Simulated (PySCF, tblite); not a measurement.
**C₅H₁₁FGeSi₂: geometry, infrared bands and NMR shifts**

Aim: predict the infrared bands and NMR shifts of C₅H₁₁FGeSi₂ (`C#CCC[Si@]1(F)C[SiH2][GeH2]1`).

The runs use tblite 0.8.0 and PySCF 2.14.0, with density-fitted response routines of our own; the level of theory stands in each step. All values are computed, except where a source is named. Atoms are numbered from 0 throughout.

### 1 The starting structure

20 atoms, charge 0, multiplicity 1; geometry from: force field or distance geometry start.

Bonds of the start (Å): C0–C1 1.23, C1–C2 1.47, C2–C3 1.51, C3–Si4 1.84, Si4–F5 1.70, Si4–C6 1.89, C6–Si7 1.86, Si7–Ge8 2.33, Ge8–Si4 2.25, C0–H9 1.04, C2–H10 1.13, C2–H11 1.11, C3–H12 1.10, C3–H13 1.12, C6–H14 1.10, C6–H15 1.12, Si7–H16 1.47, Si7–H17 1.47, Ge8–H18 1.54, Ge8–H19 1.53.

### 2 Geometry optimisation with GFN2-xTB

What the job is given:

```
{"job": {"kind": "relax", "xc": "GFN2-xTB", "basis": "xTB"}, "charge": 0, "multiplicity": 1}
C      4.454700    -0.524700     0.286000
C      3.235700    -0.579200     0.418900
C      1.776000    -0.638400     0.598100
C      1.158400    -0.162400    -0.694900
Si    -0.684800    -0.142300    -0.730100
F     -1.314600    -0.720500    -2.195900
C     -1.362900     1.592900    -0.419000
Si    -3.014800     0.772400    -0.153700
Ge    -1.865300    -0.867000     1.042300
H      5.489500    -0.451500     0.170700
H      1.533700    -1.736600     0.700100
H      1.459800    -0.059500     1.485300
H      1.502200     0.869800    -0.866600
H      1.504600    -0.836100    -1.513400
H     -1.277700     2.258900    -1.286800
H     -0.934100     1.956400     0.549700
H     -3.979100     1.533400     0.654700
H     -3.542300     0.293500    -1.442500
H     -2.630900    -2.196900     0.959200
H     -1.513100    -0.351500     2.435100
```

On the command line:

```bash
OMP_NUM_THREADS=1 python probes_run.py task.json out
```

This one command runs all jobs of the session in turn.

Output:

```text
step      E/eV     max force
  0    -716.83292    3.422
  1    -716.88252    8.616
  2    -717.22307    1.243
  3    -717.32562    0.959
  4    -717.53087    0.911
  5    -717.61371    0.855
  6    -717.71243    0.619
  7    -717.76726    0.667
  8    -717.82221    0.512
  9    -717.85578    0.345
 10    -717.87924    0.296
 11    -717.89583    0.267
 12    -717.90733    0.252
 13    -717.91691    0.232
 14    -717.92840    0.275
 15    -717.94051    0.235
 16    -717.94933    0.178
 17    -717.95514    0.155
 18    -717.96109    0.177
 19    -717.96841    0.213
 20    -717.97633    0.203
 21    -717.98296    0.172
 22    -717.98774    0.162
 23    -717.99185    0.160
 24    -717.99673    0.166
 25    -718.00248    0.183
 26    -718.00861    0.173
 27    -718.01458    0.149
 28    -718.01993    0.174
 29    -718.02443    0.156
 30    -718.02793    0.157
 31    -718.03062    0.134
 32    -718.03307    0.122
 33    -718.03560    0.119
 34    -718.03825    0.129
 35    -718.04112    0.169
 36    -718.04429    0.166
 37    -718.04763    0.190
 38    -718.05077    0.173
 39    -718.05338    0.113
 40    -718.05568    0.118
 41    -718.05805    0.108
 42    -718.06045    0.131
 43    -718.06275    0.121
 44    -718.06488    0.098
 45    -718.06689    0.121
 46    -718.06916    0.117
 47    -718.07199    0.138
 48    -718.07486    0.121
 49    -718.07696    0.100
 50    -718.07751    0.151
 51    -718.07969    0.101
 52    -718.08098    0.081
 53    -718.08339    0.084
 54    -718.08475    0.076
 55    -718.08599    0.078
 56    -718.08685    0.101
 57    -718.08853    0.128
 58    -718.09068    0.130
 59    -718.09303    0.097
 60    -718.09455    0.085
 61    -718.09549    0.073
 62    -718.09636    0.074
 63    -718.09738    0.079
 64    -718.09845    0.085
 65    -718.09940    0.062
 66    -718.10022    0.062
 67    -718.10105    0.074
 68    -718.10183    0.059
 69    -718.10246    0.077
 70    -718.10301    0.059
 71    -718.10353    0.044
 72    -718.10395    0.038
 73    -718.10427    0.042
 74    -718.10462    0.047
 75    -718.10504    0.057
 76    -718.10563    0.054
 77    -718.10629    0.051
 78    -718.10684    0.048
 79    -718.10728    0.057
 80    -718.10774    0.061
 81    -718.10825    0.049
 82    -718.10872    0.048
 83    -718.10905    0.043
 84    -718.10933    0.040
 85    -718.10965    0.052
 86    -718.11012    0.060
 87    -718.11058    0.043
 88    -718.11095    0.044
 89    -718.11128    0.042
 90    -718.11173    0.046
 91    -718.11225    0.052
 92    -718.11273    0.050
 93    -718.11313    0.064
 94    -718.11355    0.070
 95    -718.11415    0.065
 96    -718.11494    0.071
 97    -718.11556    0.079
 98    -718.11615    0.055
 99    -718.11640    0.034
100    -718.11665    0.045
101    -718.11698    0.054
102    -718.11745    0.050
103    -718.11783    0.037
104    -718.11813    0.069
105    -718.11826    0.209
106    -718.11860    0.040
107    -718.11889    0.082
108    -718.11939    0.114
109    -718.11976    0.075
110    -718.12013    0.047
111    -718.12044    0.071
112    -718.12077    0.083
113    -718.12113    0.043
114    -718.12148    0.036
115    -718.12176    0.044
116    -718.12201    0.054
117    -718.12225    0.052
118    -718.12247    0.037
119    -718.12269    0.038
120    -718.12290    0.039
121    -718.12312    0.040
122    -718.12332    0.030
123    -718.12350    0.029
124    -718.12371    0.034
125    -718.12399    0.052
126    -718.12435    0.056
127    -718.12469    0.051
128    -718.12495    0.062
129    -718.12516    0.051
130    -718.12534    0.045
131    -718.12550    0.033
132    -718.12560    0.020
133    -718.12566    0.031
134    -718.12573    0.022
135    -718.12584    0.028
136    -718.12596    0.029
137    -718.12607    0.024
138    -718.12617    0.029
139    -718.12627    0.025
140    -718.12635    0.020
141    -718.12643    0.025
142    -718.12649    0.024
143    -718.12658    0.022
144    -718.12671    0.033
145    -718.12691    0.053
146    -718.12718    0.068
147    -718.12748    0.067
148    -718.12777    0.047
149    -718.12806    0.040
150    -718.12837    0.041
151    -718.12877    0.045
152    -718.12931    0.061
153    -718.12999    0.063
154    -718.13073    0.070
155    -718.13133    0.056
156    -718.13164    0.070
157    -718.13189    0.057
158    -718.13209    0.039
159    -718.13238    0.032
160    -718.13257    0.041
161    -718.13302    0.061
162    -718.13354    0.089
163    -718.13413    0.081
164    -718.13456    0.048
165    -718.13479    0.034
166    -718.13496    0.028
167    -718.13513    0.040
168    -718.13533    0.045
169    -718.13560    0.046
170    -718.13591    0.050
171    -718.13637    0.051
172    -718.13688    0.083
173    -718.13722    0.048
174    -718.13757    0.060
175    -718.13786    0.066
176    -718.13853    0.045
177    -718.13903    0.052
178    -718.13974    0.053
179    -718.14015    0.054
180    -718.14034    0.036
181    -718.14043    0.037
182    -718.14050    0.026
183    -718.14060    0.020
184    -718.14069    0.017
185    -718.14076    0.018
186    -718.14083    0.019
187    -718.14091    0.018
188    -718.14098    0.024
189    -718.14107    0.024
190    -718.14117    0.022
191    -718.14129    0.020
192    -718.14142    0.027
193    -718.14154    0.041
194    -718.14166    0.046
195    -718.14180    0.042
196    -718.14197    0.031
197    -718.14213    0.027
198    -718.14228    0.026
199    -718.14241    0.023
200    -718.14253    0.026
201    -718.14266    0.025
202    -718.14285    0.034
203    -718.14302    0.031
204    -718.14326    0.036
205    -718.14353    0.045
206    -718.14385    0.050
207    -718.14416    0.054
208    -718.14433    0.059
209    -718.14459    0.037
210    -718.14473    0.031
211    -718.14488    0.030
212    -718.14501    0.040
213    -718.14515    0.037
214    -718.14523    0.040
215    -718.14528    0.015
216    -718.14532    0.012
217    -718.14536    0.021
218    -718.14540    0.016
219    -718.14544    0.015
220    -718.14548    0.017
221    -718.14552    0.017
222    -718.14557    0.017
223    -718.14561    0.017
224    -718.14565    0.015
225    -718.14569    0.014
226    -718.14573    0.019
227    -718.14577    0.017
228    -718.14581    0.014
229    -718.14584    0.012
230    -718.14587    0.011
231    -718.14590    0.012
232    -718.14592    0.009
```

Step by step: (not every step is listed)

```tsv
step	energy from step 0 (eV)	largest force (eV/Å)
0	0.0000	3.4219
1	-0.0496	8.6161
2	-0.3902	1.2428
3	-0.4927	0.9588
4	-0.6980	0.9114
5	-0.7808	0.8554
6	-0.8795	0.6189
7	-0.9343	0.6669
8	-0.9893	0.5117
29	-1.1915	0.1555
50	-1.2446	0.1512
71	-1.2706	0.0442
92	-1.2798	0.0497
113	-1.2882	0.0432
134	-1.2928	0.0224
155	-1.2984	0.0562
176	-1.3056	0.0450
197	-1.3092	0.0271
218	-1.3125	0.0158
227	-1.3129	0.0170
228	-1.3129	0.0140
229	-1.3129	0.0122
230	-1.3130	0.0110
231	-1.3130	0.0122
232	-1.3130	0.0095
```

Close pairs (by a distance rule), those that changed most:

```tsv
bond	before (Å)	after (Å)	change (Å)
Si4–Ge8	2.249	2.355	+0.106
Si4–F5	1.697	1.630	-0.067
C6–Si7	1.863	1.926	+0.063
C3–Si4	1.844	1.898	+0.054
Si4–C6	1.889	1.926	+0.037
Si7–Ge8	2.332	2.369	+0.036
C2–H10	1.129	1.096	-0.033
C6–H15	1.120	1.088	-0.032
```

The next job starts from the end point, and lists it.

### 3 Harmonic vibrations with GFN2-xTB

What the job is given:

```
{"job": {"kind": "ir", "xc": "GFN2-xTB", "basis": "xTB"}, "charge": 0, "multiplicity": 1}
C      4.200463    -0.085443     0.932682
C      3.012488    -0.142699     0.800321
C      1.580900    -0.206630     0.591788
C      1.238524    -0.412756    -0.884507
Si    -0.642096    -0.435992    -1.140663
F     -0.896714    -0.909531    -2.679375
C     -1.451770     1.292351    -0.881661
Si    -2.562372     1.016418     0.667828
Ge    -2.073716    -1.296418     0.519677
H      5.239973    -0.036893     1.063962
H      1.172159    -1.032399     1.185282
H      1.129941     0.723019     0.953360
H      1.690811     0.384413    -1.476336
H      1.679526    -1.347777    -1.231127
H     -2.058135     1.550933    -1.749036
H     -0.739465     2.106817    -0.764814
H     -1.996651     1.698765     1.837591
H     -3.939640     1.473403     0.471816
H     -3.139227    -2.284273     0.097116
H     -1.450148    -2.044629     1.683060
```

Output:

```text
mode    cm-1     km/mol
  1      24.4      0.04
  2      41.8      0.06
  3      44.5      0.36
  4      80.4      1.47
  5     117.9      4.54
  6     146.6      6.96
  7     162.6      8.45
  8     174.1      7.98
  9     244.0     15.17
 10     268.2      5.58
 11     275.8      1.26
 12     302.1      0.42
 13     323.4     28.62
 14     355.9      3.55
 15     385.5      6.56
 16     430.0    106.43
 17     467.2    170.56
 18     492.2      7.26
 19     523.8      3.14
 20     622.7    101.83
 21     631.8     42.52
 22     641.7     23.39
 23     659.4     34.43
 24     688.9    220.85
 25     700.8     73.09
 26     734.4    257.09
 27     770.8    360.16
 28     779.4    103.41
 29     796.9     88.44
 30     867.2    192.30
 31     903.4     25.51
 32     954.5      1.02
 33     987.2     11.49
 34    1071.1      1.95
 35    1100.3     79.42
 36    1116.2      7.49
 37    1208.7     16.95
 38    1247.3      0.11
 39    1324.2      1.16
 40    1448.1      0.78
 41    1458.1      4.78
 42    1476.8      1.94
 43    1825.1    408.01
 44    1908.7    596.04
 45    2207.5    345.02
 46    2234.5    381.66
 47    2294.6     20.35
 48    2916.0     29.90
 49    2940.9     43.65
 50    2976.4     37.27
 51    2984.8     29.13
 52    2992.9     18.92
 53    2998.6     12.88
 54    3397.4      2.79
```

Which atoms move in the most intense modes:

```tsv
cm⁻¹	km/mol	atoms
689	220.8	C6 21 %, H16 12 %, H13 12 %, H17 11 %
734	257.1	H12 20 %, H13 17 %, Si4 11 %, C3 10 %
771	360.2	H16 37 %, H17 37 %
867	192.3	H19 48 %, H18 46 %
1825	408.0	H19 68 %, H18 31 %
1909	596.0	H18 68 %, H19 31 %
2208	345.0	H16 97 %
2234	381.7	H17 97 %
```

### 4 Nuclear shieldings: PBE0/pcSseg-1

Same as in step 3 but for these lines:

```diff
@@ -1,2 +1,2 @@
-{"job": {"kind": "ir", "xc": "GFN2-xTB", "basis": "xTB"}, "charge": 0, "multiplicity": 1}
+{"job": {"kind": "nmr", "xc": "PBE0", "basis": "pcSseg-1"}, "charge": 0, "multiplicity": 1}
 C      4.200463    -0.085443     0.932682
```

With the program's defaults for keys left out, this is: GIAO PBE0/pcSseg-1 NMR shielding, non-relativistic, gas phase.

Output:

```text
coarse grid: 78632 points
cycle   1  E = -2951.7399695368  dE =  2.422e-01  |g| = 1.069e+00  |ddm| = 4.542e+00
cycle   2  E = -2951.6549900330  dE =  8.498e-02  |g| = 1.250e+00  |ddm| = 1.732e+00
cycle   3  E = -2951.8670881685  dE = -2.121e-01  |g| = 1.877e-01  |ddm| = 1.157e+00
cycle   4  E = -2951.8722074556  dE = -5.119e-03  |g| = 6.131e-02  |ddm| = 2.030e-01
cycle   5  E = -2951.8727242934  dE = -5.168e-04  |g| = 2.161e-02  |ddm| = 6.121e-02
cycle   6  E = -2951.8728313951  dE = -1.071e-04  |g| = 7.484e-03  |ddm| = 2.194e-02
cycle   7  E = -2951.8728440870  dE = -1.269e-05  |g| = 1.971e-03  |ddm| = 7.110e-03
cycle   8  E = -2951.8728450790  dE = -9.920e-07  |g| = 3.716e-04  |ddm| = 2.335e-03
final grid: 163632 points
cycle   9  E = -2951.8727684978  dE = -1.184e-07  |g| = 4.369e-04  |ddm| = 4.363e-03
cycle  10  E = -2951.8727684604  dE =  3.742e-08  |g| = 5.876e-04  |ddm| = 1.343e-03
cycle  11  E = -2951.8727685487  dE = -8.831e-08  |g| = 1.057e-04  |ddm| = 6.911e-04
cycle  12  E = -2951.8727685514  dE = -2.708e-09  |g| = 2.588e-05  |ddm| = 9.592e-05
cycle  13  E = -2951.8727685516  dE = -1.428e-10  |g| = 7.314e-06  |ddm| = 2.688e-05
converged SCF energy = -2951.8727685516

GIAO shielding tensors (ppm)
atom      isotropic    diamagn.    paramagn.     s11        s22        s33       span
  0 C      111.105     256.924    -145.819     38.870     42.776    251.669    212.799
  1 C       97.708     254.419    -156.711     -8.252      3.191    298.186    306.438
  2 C      173.315     252.787     -79.472    164.275    171.156    184.514     20.239
  3 C      162.798     256.067     -93.268    146.552    164.591    177.252     30.699
  4 Si     287.334     876.785    -589.452    250.418    285.189    326.394     75.976
  5 F      337.415     466.080    -128.665    301.143    342.251    368.851     67.708
  6 C      175.875     260.855     -84.980    146.938    178.444    202.243     55.305
  7 Si     423.895     879.832    -455.938    390.674    422.511    458.498     67.823
  8 Ge    1637.586    2763.121   -1125.536   1456.700   1625.632   1830.425    373.724
  9 H       30.217      33.710      -3.494     24.916     24.927     40.807     15.892
 10 H       29.407      29.907      -0.501     22.559     30.753     34.908     12.348
 11 H       29.786      31.581      -1.794     23.246     31.398     34.715     11.470
 12 H       30.295      31.915      -1.619     26.340     29.593     34.953      8.613
 13 H       30.336      31.004      -0.668     26.093     29.502     35.412      9.318
 14 H       30.494      29.329       1.165     25.747     28.200     37.536     11.789
 15 H       30.767      32.855      -2.088     26.258     28.431     37.613     11.355
 16 H       27.419      28.239      -0.821     24.414     25.203     32.639      8.225
 17 H       27.211      28.137      -0.927     23.374     24.361     33.898     10.524
 18 H       27.474      30.425      -2.951     21.620     21.644     39.157     17.536
 19 H       27.652      31.053      -3.401     21.141     23.280     38.536     17.395
```

Run time: 62 s. Hardware: 1 thread of Arm Neoverse V1, shared host; peak memory 1.1 GiB.

The references, computed at this level on geometries of the same kind, shield at (ppm): ¹H TMS 31.72, ¹³C TMS 186.9, ²⁹Si TMS 349.2, ¹⁹F CFCl3 170.9, ⁷³Ge GeMe4 1331. Their shielding less the atom's gives the shift. The references are single molecules in the gas phase, so shifts against H2O, NH3, PH3, H3PO4 or CFCl3 are not on the usual liquid scales and can be off by tens of ppm.

```tsv
atoms	environment	σ (ppm)	δ (ppm)
C1	alkyne carbon	97.7	89.2
C0	terminal alkyne carbon	111.1	75.8
C3	sp3 CH2 bonded to Si	162.8	24.1
C2	propargylic sp3 CH2	173.3	13.6
C6	sp3 CH2 bonded to 2 Si	175.9	11.0
H17	hydrogen on a silicon bonded to C, Ge, in a 4-membered ring	27.21	4.51
H16	hydrogen on a silicon bonded to C, Ge, in a 4-membered ring	27.42	4.30
H18	hydrogen on a germanium bonded to 2 Si, in a 4-membered ring	27.47	4.24
H19	hydrogen on a germanium bonded to 2 Si, in a 4-membered ring	27.65	4.06
H10	hydrogen on a propargylic sp3 CH2	29.41	2.31
H11	hydrogen on a propargylic sp3 CH2	29.79	1.93
H9	hydrogen on a terminal alkyne carbon	30.22	1.50
H12	hydrogen on an sp3 CH2 bonded to Si	30.30	1.42
H13	hydrogen on an sp3 CH2 bonded to Si	30.34	1.38
H14	hydrogen on an sp3 CH2 bonded to 2 Si	30.49	1.22
H15	hydrogen on an sp3 CH2 bonded to 2 Si	30.77	0.95
Si4	silicon bonded to 2 C, F, Ge, in a 4-membered ring	287.3	61.8
Si7	silicon bonded to C, Ge, 2 H, in a 4-membered ring	423.9	-74.7
F5	fluorine bonded to Si	337.4	-166.5
Ge8	germanium bonded to 2 Si, 2 H, in a 4-membered ring	1638	-307
```

The run also stored atomic charges by several schemes (e):

```tsv
atoms	Mulliken	IAO	Hirshfeld	ESP fit
C0	-0.37	-0.26	-0.13	-0.46
C1	0.17	-0.02	-0.04	-0.06
C2	-0.20	-0.26	-0.05	0.15
C3	-0.56	-0.54	-0.15	-0.28
Si4	1.24	1.10	0.38	0.62
F5	-0.42	-0.53	-0.21	-0.33
C6	-0.90	-0.85	-0.26	-0.48
Si7	0.58	0.49	0.25	0.35
Ge8	-0.56	-0.02	0.12	-0.19
```

Mayer bond orders: C0–C1 2.51, C1–C2 1.19, C2–C3 1.04, C3–Si4 0.86, Si4–F5 0.95, Si4–C6 0.85, C6–Si7 0.90, Si7–Ge8 0.85, Ge8–Si4 0.85.

Ring of atoms Si4, C6, Si7, Ge8: NICS(0) 0.8, NICS(1) -1.5, NICS(1)zz 3.8 ppm (means of both faces).

### 5 Results

| quantity | value |
| --- | --- |
| strongest single infrared mode (GFN2-xTB) | 1909 cm⁻¹, 596 km/mol |
| zero-point energy (GFN2-xTB) | 84.0 kcal/mol |
| ¹³C shifts against TMS (PBE0/pcSseg-1) | 89.2, 75.8, 24.1, 13.6, 11.0 ppm |
| ¹H shifts against TMS (PBE0/pcSseg-1) | 4.51, 4.30, 4.24, 4.06, 2.31, 1.93, 1.50, 1.42, 1.38, 1.22, 0.95 ppm |
| ²⁹Si shifts against TMS (PBE0/pcSseg-1) | 61.8, -74.7 ppm |
| ¹⁹F shifts against CFCl3 (PBE0/pcSseg-1) | -166.5 ppm |
| ⁷³Ge shifts against GeMe4 (PBE0/pcSseg-1) | -307 ppm |

The optimisation took 232 steps and gained 1.313 eV; among the close pairs (by a distance rule), Si4–Ge8 changed most, from 2.249 to 2.355 Å. No mode is imaginary among the 54: a minimum at this level. The strongest single mode, at 1909 cm⁻¹, moves mainly H18. Unscaled tight-binding wavenumbers are off by several per cent, some by more. Its intensities can rank the bands wrongly. At PBE0/pcSseg-1: The largest span, 374 ppm, is at Ge8, where the paramagnetic term is -1126 ppm. Spin-orbit coupling is left out, which matters for shieldings and couplings at and beside the heavy atoms.
